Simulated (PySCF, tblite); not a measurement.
# C₉H₁₈: changes of charge, part 2 of 3

tblite 0.8.0 and PySCF 2.14.0. Atoms count from 0. The steps go on from the part before.

## 8. Vibrational analysis with GFN2-xTB

The job: settings as JSON, then the geometry in Å.

```
{"job": {"kind": "ir", "xc": "GFN2-xTB", "basis": "xTB"}, "charge": 1, "multiplicity": 2}
C      3.342520     0.659419     0.259359
C      1.824114     0.679652     0.364448
C      1.209868     1.086797    -0.968749
C     -0.340500     1.159745    -0.884903
C     -0.960689    -0.163702    -0.688079
C     -0.929300    -1.089464    -1.841494
C     -1.563372    -0.550719     0.510746
C     -2.223755    -1.865537     0.629720
C     -1.584187     0.313197     1.706044
H      3.773916     0.369371     1.214949
H      3.734355     1.642493     0.006441
H      3.667108    -0.043504    -0.503862
H      1.537996     1.385873     1.148043
H      1.449501    -0.308091     0.649467
H      1.496014     0.373803    -1.742031
H      1.584575     2.067997    -1.260410
H     -0.617204     1.874025    -0.112352
H     -0.663791     1.547113    -1.856315
H     -0.288052    -0.717810    -2.635679
H     -0.611462    -2.091776    -1.555916
H     -1.935079    -1.195024    -2.257984
H     -1.468208    -2.642110     0.786870
H     -2.892728    -1.896360     1.485991
H     -2.767603    -2.143962    -0.270904
H     -2.436692     0.998250     1.638006
H     -0.692837     0.927635     1.808089
H     -1.729067    -0.275781     2.609297
```

What it wrote:

```text
mode    cm-1     km/mol
  1      47.6      1.07
  2      57.9      0.46
  3      78.2      0.32
  4      96.4      0.41
  5     101.0      1.68
  6     128.1      3.62
  7     152.5      5.93
  8     209.1      1.18
  9     224.6      0.48
 10     246.9      0.23
 11     307.9      0.99
 12     334.1      0.56
 13     405.8      0.22
 14     428.8     11.25
 15     453.5      4.04
 16     464.9      0.53
 17     563.2      5.00
 18     741.9      5.62
 19     782.7     13.58
 20     848.7     31.11
 21     856.0     17.63
 22     883.6      0.87
 23     930.3      1.21
 24     939.5     21.05
 25     948.8     19.44
 26     982.8     23.13
 27     991.0     14.24
 28    1001.0     16.78
 29    1013.9      9.03
 30    1048.8     27.63
 31    1071.0      0.81
 32    1091.9      9.30
 33    1124.1     26.94
 34    1185.8     19.37
 35    1202.8     32.34
 36    1229.6    139.55
 37    1248.7    197.13
 38    1261.9     26.30
 39    1275.2     22.15
 40    1289.5      1.93
 41    1317.3     47.99
 42    1348.9     95.04
 43    1355.4     90.50
 44    1368.0    202.32
 45    1389.5    141.50
 46    1397.4     70.41
 47    1406.7      7.55
 48    1416.7     27.01
 49    1436.6     83.70
 50    1444.1     73.05
 51    1446.9    167.64
 52    1461.9      1.98
 53    1468.0      2.19
 54    1470.0     10.22
 55    1471.3     14.73
 56    1480.2     20.32
 57    1510.3    167.49
 58    2935.9     17.36
 59    2942.8      6.35
 60    2945.6     47.33
 61    2946.3      2.26
 62    2957.8     11.53
 63    2963.3     33.33
 64    3000.8     10.85
 65    3011.3      7.29
 66    3016.2      6.54
 67    3027.7     12.14
 68    3032.3      9.36
 69    3032.7     10.66
 70    3035.2     46.92
 71    3038.4      0.60
 72    3044.8      2.39
 73    3045.9     20.47
 74    3056.6      2.94
 75    3064.0      1.39
ZPE 637.231  H(298)-E 672.986  G(298)-E 537.588 kJ/mol  S 454.12 J/(mol K)
```

Which atoms move in the most intense modes:

```csv
cm⁻¹,km/mol,atoms
1230,139.6,"H13 31 %, H12 26 %, H15 12 %"
1249,197.1,"C6 21 %, C4 20 %, H14 18 %"
1349,95.0,"H24 22 %, H25 20 %, H26 13 %, H21 12 %"
1355,90.5,"H23 14 %, H21 13 %, H24 11 %, H25 11 %"
1368,202.3,"H19 26 %, H20 24 %, H21 11 %, H23 10 %"
1390,141.5,"H24 28 %, H26 17 %, H21 11 %, H25 10 %"
1447,167.6,"H11 15 %, H9 14 %"
1510,167.5,"C6 38 %, C4 37 %"
```

## 9. Relaxing the molecule at PBE0-D3(BJ)/def2-SVP

This step treats C₉H₁₈+ (doublet), labelled `CCCC[C](C)[C+](C)C` (the label fixes atoms and charge, not where charge and spin sit).

The job, as its differences from that of step 8:

```diff
@@ -1,2 +1,2 @@
-{"job": {"kind": "ir", "xc": "GFN2-xTB", "basis": "xTB"}, "charge": 1, "multiplicity": 2}
+{"job": {"xc": "PBE0", "basis": "def2-SVP", "d3": "d3bj", "grid": 1, "kind": "geom"}, "charge": 1, "multiplicity": 2}
 C      3.342520     0.659419     0.259359
```

What it wrote:

```text
step   0  E = -352.83346456  max force = 0.026736
step   1  E = -352.83708072  max force = 0.005468
step   2  E = -352.83724291  max force = 0.000658
step   3  E = -352.83727465  max force = 0.000888
step   4  E = -352.83730443  max force = 0.001450
step   5  E = -352.83732300  max force = 0.000702
step   6  E = -352.83734268  max force = 0.000410
step   7  E = -352.83735528  max force = 0.000634
step   8  E = -352.83737562  max force = 0.000577
step   9  E = -352.83738759  max force = 0.000227
optimisation converged
```

Wall time 7.6 min (1 thread of Intel Xeon Platinum 8259CL at 2.50GHz, shared host); peak memory 1.2 GiB.

Step by step:

```csv
step,energy from step 0 (eV),largest force component (eV/Å)
0,0.0000,1.3748
1,-0.0984,0.2812
2,-0.1028,0.0338
3,-0.1037,0.0457
4,-0.1045,0.0746
5,-0.1050,0.0361
6,-0.1055,0.0211
7,-0.1059,0.0326
8,-0.1064,0.0297
9,-0.1068,0.0117
```

Close pairs (by a distance rule), those that changed most:

```csv
bond,before (Å),after (Å),change (Å)
C4–C6,1.396,1.431,+0.034
C7–H21,1.095,1.110,+0.015
C5–H20,1.094,1.109,+0.015
C8–H24,1.096,1.110,+0.014
C0–H11,1.087,1.101,+0.014
C7–H22,1.087,1.100,+0.013
C0–H10,1.088,1.101,+0.013
C2–H14,1.090,1.103,+0.013
```

The next job starts from the end point, and lists it.

```csv
at the end point,value
point group (found at 0.08 Å tolerance),C1
"rotational constants (GHz, main isotopes)","2.236, 0.886, 0.779"
⟨S²⟩,0.753
```

## 10. Single point (C9H18): wB97X-D3(BJ)/ma-def2-SVP

Geometry: PBE0-D3(BJ)/def2-SVP, that of another charge or spin state.

The job: settings as JSON, then the geometry in Å.

```
{"job": {"kind": "sp", "xc": "wB97X", "basis": "ma-def2-SVP", "d3": "d3bj", "grid": 2}, "charge": 0, "multiplicity": 1}
C      3.355541     0.825578     0.174405
C      1.845447     0.734266     0.318853
C      1.115199     1.208593    -0.928227
C     -0.433410     1.175183    -0.813186
C     -0.964240    -0.195958    -0.681166
C     -0.902954    -1.075154    -1.867945
C     -1.541712    -0.671977     0.538055
C     -2.219224    -1.981535     0.601001
C     -1.486277     0.126804     1.778502
H      3.863450     0.482631     1.087125
H      3.675675     1.862073    -0.013701
H      3.716510     0.208074    -0.662545
H      1.524114     1.339634     1.185449
H      1.557033    -0.309229     0.548456
H      1.428250     0.611618    -1.800779
H      1.391162     2.250020    -1.157094
H     -0.758288     1.829798     0.005887
H     -0.834804     1.587901    -1.756491
H     -0.220989    -0.683795    -2.632862
H     -0.633006    -2.113258    -1.623409
H     -1.912236    -1.117917    -2.325037
H     -1.492891    -2.718522     1.003189
H     -3.044630    -1.961316     1.328295
H     -2.575038    -2.361233    -0.363716
H     -2.342446     0.833201     1.770755
H     -0.576450     0.734004     1.869493
H     -1.612962    -0.503930     2.668689
```

What it wrote:

```text
coarse grid: 20936 points
cycle   1  E = -353.6802433051  dE =  1.133e+00  |g| = 2.683e-01  |ddm| = 6.540e+00
cycle   2  E = -353.7041259470  dE = -2.388e-02  |g| = 1.081e-01  |ddm| = 9.242e-01
cycle   3  E = -353.7070207296  dE = -2.895e-03  |g| = 4.721e-02  |ddm| = 3.362e-01
cycle   4  E = -353.7076517118  dE = -6.310e-04  |g| = 1.159e-02  |ddm| = 1.516e-01
cycle   5  E = -353.7076838031  dE = -3.209e-05  |g| = 3.233e-03  |ddm| = 2.653e-02
cycle   6  E = -353.7076873164  dE = -3.513e-06  |g| = 8.620e-04  |ddm| = 1.386e-02
final grid: 197568 points
cycle   7  E = -353.7491872648  dE = -3.508e-05  |g| = 2.986e-03  |ddm| = 1.189e-01
cycle   8  E = -353.7491888605  dE = -1.596e-06  |g| = 1.949e-03  |ddm| = 1.888e-02
cycle   9  E = -353.7491898273  dE = -9.668e-07  |g| = 2.799e-04  |ddm| = 3.782e-03
cycle  10  E = -353.7491898418  dE = -1.450e-08  |g| = 2.005e-04  |ddm| = 1.594e-03
cycle  11  E = -353.7491898519  dE = -1.012e-08  |g| = 2.318e-05  |ddm| = 4.008e-04
cycle  12  E = -353.7491898521  dE = -1.951e-10  |g| = 8.857e-06  |ddm| = 1.618e-04
converged SCF energy = -353.7491898521
```

It took 40 s on 1 thread of Intel Xeon Platinum 8259CL at 2.50GHz, shared host; peak memory 1.2 GiB.

## 11. Single point (C₉H₁₈+ (doublet), CCCC[C](C)[C+](C)C): wB97X-D3(BJ)/ma-def2-SVP

Geometry: PBE0-D3(BJ)/def2-SVP.

The job, as its differences from that of step 10:

```diff
@@ -1,2 +1,2 @@
-{"job": {"kind": "sp", "xc": "wB97X", "basis": "ma-def2-SVP", "d3": "d3bj", "grid": 2}, "charge": 0, "multiplicity": 1}
+{"job": {"kind": "sp", "xc": "wB97X", "basis": "ma-def2-SVP", "d3": "d3bj", "grid": 2}, "charge": 1, "multiplicity": 2}
 C      3.355541     0.825578     0.174405
```

What it wrote:

```text
final grid: 197568 points
cycle   1  E = -353.4443128730  dE = -2.376e-02  |g| = 2.171e-01  |ddm| = 1.430e+00
cycle   2  E = -353.4543126164  dE = -1.000e-02  |g| = 1.727e-01  |ddm| = 9.455e-01
cycle   3  E = -353.4701205554  dE = -1.581e-02  |g| = 7.960e-03  |ddm| = 4.262e-01
cycle   4  E = -353.4702048019  dE = -8.425e-05  |g| = 4.796e-03  |ddm| = 3.239e-02
cycle   5  E = -353.4702356527  dE = -3.085e-05  |g| = 1.290e-03  |ddm| = 1.963e-02
cycle   6  E = -353.4702399675  dE = -4.315e-06  |g| = 6.440e-04  |ddm| = 6.575e-03
cycle   7  E = -353.4702405627  dE = -5.951e-07  |g| = 1.667e-04  |ddm| = 2.482e-03
cycle   8  E = -353.4702406241  dE = -6.148e-08  |g| = 8.019e-05  |ddm| = 7.962e-04
cycle   9  E = -353.4702406354  dE = -1.124e-08  |g| = 3.087e-05  |ddm| = 3.421e-04
cycle  10  E = -353.4702406377  dE = -2.331e-09  |g| = 1.712e-05  |ddm| = 1.516e-04
converged SCF energy = -353.4702406377
```

It took 66 s on 1 thread of Intel Xeon Platinum 8259CL at 2.50GHz, shared host; peak memory 1.6 GiB.

## 12. Single point (C9H18): wB97X-D3(BJ)/ma-def2-SVP in dimethylsulfoxide

Geometry: PBE0-D3(BJ)/def2-SVP.

The job: settings as JSON, then the geometry in Å.

```
{"job": {"kind": "sp", "xc": "wB97X", "basis": "ma-def2-SVP", "d3": "d3bj", "grid": 2, "solvent": "dimethylsulfoxide"}, "charge": 0, "multiplicity": 1}
C      3.353268     0.554825     0.336165
C      1.840847     0.702949     0.381919
C      1.231123     1.089056    -0.958848
C     -0.297938     1.191800    -0.934469
C     -0.980146    -0.129904    -0.696589
C     -0.927840    -1.097280    -1.853094
C     -1.576485    -0.490392     0.459589
C     -2.205491    -1.854599     0.597315
C     -1.668512     0.373360     1.683164
H      3.764702     0.281508     1.319816
H      3.840877     1.491527     0.020855
H      3.655650    -0.227643    -0.378593
H      1.563758     1.461581     1.135371
H      1.382381    -0.239570     0.727277
H      1.539486     0.353453    -1.723691
H      1.651376     2.055395    -1.288682
H     -0.594022     1.935835    -0.180485
H     -0.638877     1.591182    -1.905789
H     -0.496086    -0.631420    -2.750625
H     -0.319468    -1.988750    -1.622443
H     -1.930558    -1.466770    -2.123791
H     -1.493569    -2.663465     0.364601
H     -2.578823    -2.026626     1.616904
H     -3.059016    -1.982340    -0.090596
H     -2.715858     0.464277     2.018166
H     -1.270887     1.385070     1.539493
H     -1.114664    -0.084377     2.521528
```

What it wrote:

```text
final grid: 197568 points
cycle   1  E = -353.7645945885  dE = -1.145e-04  |g| = 6.242e-03  |ddm| = 1.967e-01
cycle   2  E = -353.7646069287  dE = -1.234e-05  |g| = 3.381e-03  |ddm| = 6.072e-02
cycle   3  E = -353.7646105962  dE = -3.667e-06  |g| = 7.699e-04  |ddm| = 1.376e-02
cycle   4  E = -353.7646110722  dE = -4.760e-07  |g| = 1.968e-04  |ddm| = 1.199e-02
cycle   5  E = -353.7646110938  dE = -2.155e-08  |g| = 6.103e-05  |ddm| = 1.306e-03
cycle   6  E = -353.7646110963  dE = -2.553e-09  |g| = 1.846e-05  |ddm| = 4.487e-04
converged SCF energy = -353.7646110963
```

Wall time 35 s (1 thread of Intel Xeon Platinum 8259CL at 2.50GHz, shared host); peak memory 1.7 GiB.

## 13. Single point (C₉H₁₈+ (doublet), CCCC[C](C)[C+](C)C): wB97X-D3(BJ)/ma-def2-SVP in dimethylsulfoxide

Geometry: PBE0-D3(BJ)/def2-SVP.

The job: settings as JSON, then the geometry in Å.

```
{"job": {"kind": "sp", "xc": "wB97X", "basis": "ma-def2-SVP", "d3": "d3bj", "grid": 2, "solvent": "dimethylsulfoxide"}, "charge": 1, "multiplicity": 2}
C      3.355541     0.825578     0.174405
C      1.845447     0.734266     0.318853
C      1.115199     1.208593    -0.928227
C     -0.433410     1.175183    -0.813186
C     -0.964240    -0.195958    -0.681166
C     -0.902954    -1.075154    -1.867945
C     -1.541712    -0.671977     0.538055
C     -2.219224    -1.981535     0.601001
C     -1.486277     0.126804     1.778502
H      3.863450     0.482631     1.087125
H      3.675675     1.862073    -0.013701
H      3.716510     0.208074    -0.662545
H      1.524114     1.339634     1.185449
H      1.557033    -0.309229     0.548456
H      1.428250     0.611618    -1.800779
H      1.391162     2.250020    -1.157094
H     -0.758288     1.829798     0.005887
H     -0.834804     1.587901    -1.756491
H     -0.220989    -0.683795    -2.632862
H     -0.633006    -2.113258    -1.623409
H     -1.912236    -1.117917    -2.325037
H     -1.492891    -2.718522     1.003189
H     -3.044630    -1.961316     1.328295
H     -2.575038    -2.361233    -0.363716
H     -2.342446     0.833201     1.770755
H     -0.576450     0.734004     1.869493
H     -1.612962    -0.503930     2.668689
```

What it wrote:

```text
final grid: 197568 points
cycle   1  E = -353.5506782784  dE = -1.475e-03  |g| = 1.367e-02  |ddm| = 5.821e-01
cycle   2  E = -353.5508367587  dE = -1.585e-04  |g| = 7.659e-03  |ddm| = 1.573e-01
cycle   3  E = -353.5508780036  dE = -4.124e-05  |g| = 2.284e-03  |ddm| = 2.936e-02
cycle   4  E = -353.5508883226  dE = -1.032e-05  |g| = 7.247e-04  |ddm| = 2.793e-02
cycle   5  E = -353.5508894282  dE = -1.106e-06  |g| = 3.804e-04  |ddm| = 2.878e-03
cycle   6  E = -353.5508899575  dE = -5.293e-07  |g| = 1.868e-04  |ddm| = 2.976e-03
cycle   7  E = -353.5508900719  dE = -1.144e-07  |g| = 5.979e-05  |ddm| = 1.355e-03
cycle   8  E = -353.5508900810  dE = -9.161e-09  |g| = 3.499e-05  |ddm| = 4.423e-04
converged SCF energy = -353.5508900810
```

Wall time 60 s (1 thread of Intel Xeon Platinum 8259CL at 2.50GHz, shared host); peak memory 1.7 GiB.

## 14. Changes of charge: wB97X-D3(BJ)/ma-def2-SVP

This step combines the energies above: geometries from PBE0-D3(BJ)/def2-SVP, zero-point and thermal terms from GFN2-xTB.

The job: settings as JSON, then the geometry in Å.

```
{"job": {"kind": "rx", "dirs": [1], "geom": {"xc": "PBE0", "basis": "def2-SVP", "d3": "d3bj", "grid": 1}, "level": {"xc": "wB97X", "basis": "ma-def2-SVP", "d3": "d3bj", "solvents": ["dimethylsulfoxide"]}}, "charge": 0, "multiplicity": 1}
C      3.353268     0.554825     0.336165
C      1.840847     0.702949     0.381919
C      1.231123     1.089056    -0.958848
C     -0.297938     1.191800    -0.934469
C     -0.980146    -0.129904    -0.696589
C     -0.927840    -1.097280    -1.853094
C     -1.576485    -0.490392     0.459589
C     -2.205491    -1.854599     0.597315
C     -1.668512     0.373360     1.683164
H      3.764702     0.281508     1.319816
H      3.840877     1.491527     0.020855
H      3.655650    -0.227643    -0.378593
H      1.563758     1.461581     1.135371
H      1.382381    -0.239570     0.727277
H      1.539486     0.353453    -1.723691
H      1.651376     2.055395    -1.288682
H     -0.594022     1.935835    -0.180485
H     -0.638877     1.591182    -1.905789
H     -0.496086    -0.631420    -2.750625
H     -0.319468    -1.988750    -1.622443
H     -1.930558    -1.466770    -2.123791
H     -1.493569    -2.663465     0.364601
H     -2.578823    -2.026626     1.616904
H     -3.059016    -1.982340    -0.090596
H     -2.715858     0.464277     2.018166
H     -1.270887     1.385070     1.539493
H     -1.114664    -0.084377     2.521528
```

Output (the driver's rows laid out field by field):

```text
ionisation and electron attachment, wB97X-D3(BJ)/ma-def2-SVP // PBE0-D3(BJ)/def2-SVP

row 1
  change                  oxidation
  charge                  1
  multiplicity            2
  vertical_ev             8.2112
  vertical_s2             0.752
  formula                 C9H18
  smiles                  CCCC[C](C)[C+](C)C
  kept                    yes
  pieces                  1
  point_group             C1
  adiabatic_electronic_ev 7.9517
  adiabatic_ev            7.8423
  free_energy_ev          7.8186
  s2                      0.752
  bonds_moved             4 6 1.35 1.431; 6 7 1.509 1.476; 4 5 1.509 1.478; 3 4 1.506 1.476
  spin_on                 6 C 0.414; 4 C 0.397
  charge_moved            4 C 0.222; 6 C 0.212
  vertical_back_ev        7.5906
  relaxation_parent_ev    0.3611
  relaxation_ion_ev       0.2596
  reorganisation_ev       0.6207
  solution                solvent dimethylsulfoxide, absolute_potential_v 5.6825, solvation_parent_kj -5.65, solvation_ion_kj -211.75
```

It took 15 min on 1 thread of Intel Xeon Platinum 8259CL at 2.50GHz, shared host; peak memory 1.7 GiB.

Energy taken up on oxidation, or given off on reduction (eV; adiabatic with zero-point energy):

```csv
change,product,vertical,adiabatic,free energy,reorganisation,⟨S²⟩
oxidation (multiplicity 2),CCCC[C](C)[C+](C)C,8.21,7.84,7.82,0.62,0.75
```

On oxidation to multiplicity 2 charge changes most on C4 (+0.22 e), C6 (+0.21 e); the spin sits on C6 (0.41), C4 (0.40); the bond C4–C6 goes from 1.350 to 1.431 Å; the absolute potential is 5.68 V in dimethylsulfoxide.

## 15. Single point (C9H18): wB97X-D3(BJ)/def2-SVP

Geometry: PBE0-D3(BJ)/def2-SVP.

The job, as its differences from that of step 14:

```diff
@@ -1,2 +1,2 @@
-{"job": {"kind": "rx", "dirs": [1], "geom": {"xc": "PBE0", "basis": "def2-SVP", "d3": "d3bj", "grid": 1}, "level": {"xc": "wB97X", "basis": "ma-def2-SVP", "d3": "d3bj", "solvents": ["dimethylsulfoxide"]}}, "charge": 0, "multiplicity": 1}
+{"job": {"kind": "sp", "xc": "wB97X", "basis": "def2-SVP", "d3": "d3bj", "grid": 2}, "charge": 0, "multiplicity": 1}
 C      3.353268     0.554825     0.336165
```

What it wrote:

```text
coarse grid: 20936 points
cycle   1  E = -353.6878783846  dE =  1.099e+00  |g| = 2.669e-01  |ddm| = 5.000e+00
cycle   2  E = -353.7114926775  dE = -2.361e-02  |g| = 1.024e-01  |ddm| = 4.962e-01
cycle   3  E = -353.7140948922  dE = -2.602e-03  |g| = 4.459e-02  |ddm| = 2.068e-01
cycle   4  E = -353.7146679785  dE = -5.731e-04  |g| = 6.721e-03  |ddm| = 6.456e-02
cycle   5  E = -353.7146785864  dE = -1.061e-05  |g| = 2.909e-03  |ddm| = 1.140e-02
cycle   6  E = -353.7146810009  dE = -2.415e-06  |g| = 7.157e-04  |ddm| = 4.911e-03
final grid: 197568 points
cycle   7  E = -353.7566059506  dE = -3.364e-05  |g| = 2.872e-03  |ddm| = 3.177e-02
cycle   8  E = -353.7566075337  dE = -1.583e-06  |g| = 1.858e-03  |ddm| = 7.006e-03
cycle   9  E = -353.7566084041  dE = -8.704e-07  |g| = 2.256e-04  |ddm| = 2.124e-03
cycle  10  E = -353.7566084163  dE = -1.228e-08  |g| = 1.501e-04  |ddm| = 6.061e-04
cycle  11  E = -353.7566084219  dE = -5.560e-09  |g| = 1.874e-05  |ddm| = 1.710e-04
converged SCF energy = -353.7566084219
```

Wall time 28 s (1 thread of Intel Xeon Platinum 8259CL at 2.50GHz, shared host); peak memory 1.2 GiB.

Energy -353.756608 Eh. This run belongs to a set with a faulty input, which the set's summary names.

## 16. Single point (C9H18+ (quartet)): wB97X-D3(BJ)/def2-SVP

Geometry: PBE0-D3(BJ)/def2-SVP, that of another charge or spin state.

The job, as its differences from that of step 15:

```diff
@@ -1,2 +1,2 @@
-{"job": {"kind": "sp", "xc": "wB97X", "basis": "def2-SVP", "d3": "d3bj", "grid": 2}, "charge": 0, "multiplicity": 1}
+{"job": {"kind": "sp", "xc": "wB97X", "basis": "def2-SVP", "d3": "d3bj", "grid": 2}, "charge": 1, "multiplicity": 4}
 C      3.353268     0.554825     0.336165
```

What it wrote:

```text
coarse grid: 20936 points
cycle   1  E = -353.1116298826  dE =  1.676e+00  |g| = 2.377e-01  |ddm| = 3.767e+00
cycle   2  E = -353.1524608610  dE = -4.083e-02  |g| = 1.299e-01  |ddm| = 7.852e-01
cycle   3  E = -353.1623244861  dE = -9.864e-03  |g| = 5.568e-02  |ddm| = 2.165e-01
cycle   4  E = -353.1648021674  dE = -2.478e-03  |g| = 1.324e-02  |ddm| = 1.592e-01
cycle   5  E = -353.1651294792  dE = -3.273e-04  |g| = 8.824e-03  |ddm| = 4.524e-02
cycle   6  E = -353.1653218822  dE = -1.924e-04  |g| = 3.822e-03  |ddm| = 4.022e-02
cycle   7  E = -353.1654112312  dE = -8.935e-05  |g| = 3.179e-03  |ddm| = 2.089e-02
cycle   8  E = -353.1654722584  dE = -6.103e-05  |g| = 2.228e-03  |ddm| = 1.644e-02
cycle   9  E = -353.1655490744  dE = -7.682e-05  |g| = 1.333e-03  |ddm| = 2.965e-02
cycle  10  E = -353.1655722922  dE = -2.322e-05  |g| = 6.499e-04  |ddm| = 1.813e-02
cycle  11  E = -353.1655773593  dE = -5.067e-06  |g| = 5.858e-04  |ddm| = 6.698e-03
final grid: 197568 points
cycle  12  E = -353.2078998993  dE = -3.414e-05  |g| = 2.041e-03  |ddm| = 2.244e-02
cycle  13  E = -353.2079024478  dE = -2.549e-06  |g| = 1.265e-03  |ddm| = 5.027e-03
cycle  14  E = -353.2079036283  dE = -1.180e-06  |g| = 3.226e-04  |ddm| = 1.522e-03
cycle  15  E = -353.2079043308  dE = -7.024e-07  |g| = 2.745e-04  |ddm| = 1.468e-03
cycle  16  E = -353.2079047217  dE = -3.909e-07  |g| = 2.205e-04  |ddm| = 9.256e-04
cycle  17  E = -353.2079058707  dE = -1.149e-06  |g| = 1.353e-04  |ddm| = 3.655e-03
cycle  18  E = -353.2079062813  dE = -4.106e-07  |g| = 7.975e-05  |ddm| = 2.534e-03
cycle  19  E = -353.2079063687  dE = -8.747e-08  |g| = 5.645e-05  |ddm| = 9.358e-04
cycle  20  E = -353.2079064108  dE = -4.211e-08  |g| = 4.390e-05  |ddm| = 5.758e-04
cycle  21  E = -353.2079064370  dE = -2.619e-08  |g| = 2.892e-05  |ddm| = 5.115e-04
cycle  22  E = -353.2079064496  dE = -1.257e-08  |g| = 1.763e-05  |ddm| = 4.035e-04
cycle  23  E = -353.2079064533  dE = -3.702e-09  |g| = 1.337e-05  |ddm| = 1.936e-04
converged SCF energy = -353.2079064533
```

Run time: 81 s. Hardware: 1 thread of Intel Xeon Platinum 8259CL at 2.50GHz, shared host; peak memory 1.4 GiB.

Energy -353.207906 Eh. This run belongs to a set with a faulty input, which the set's summary names.

(Continued in part 3 of 3.)
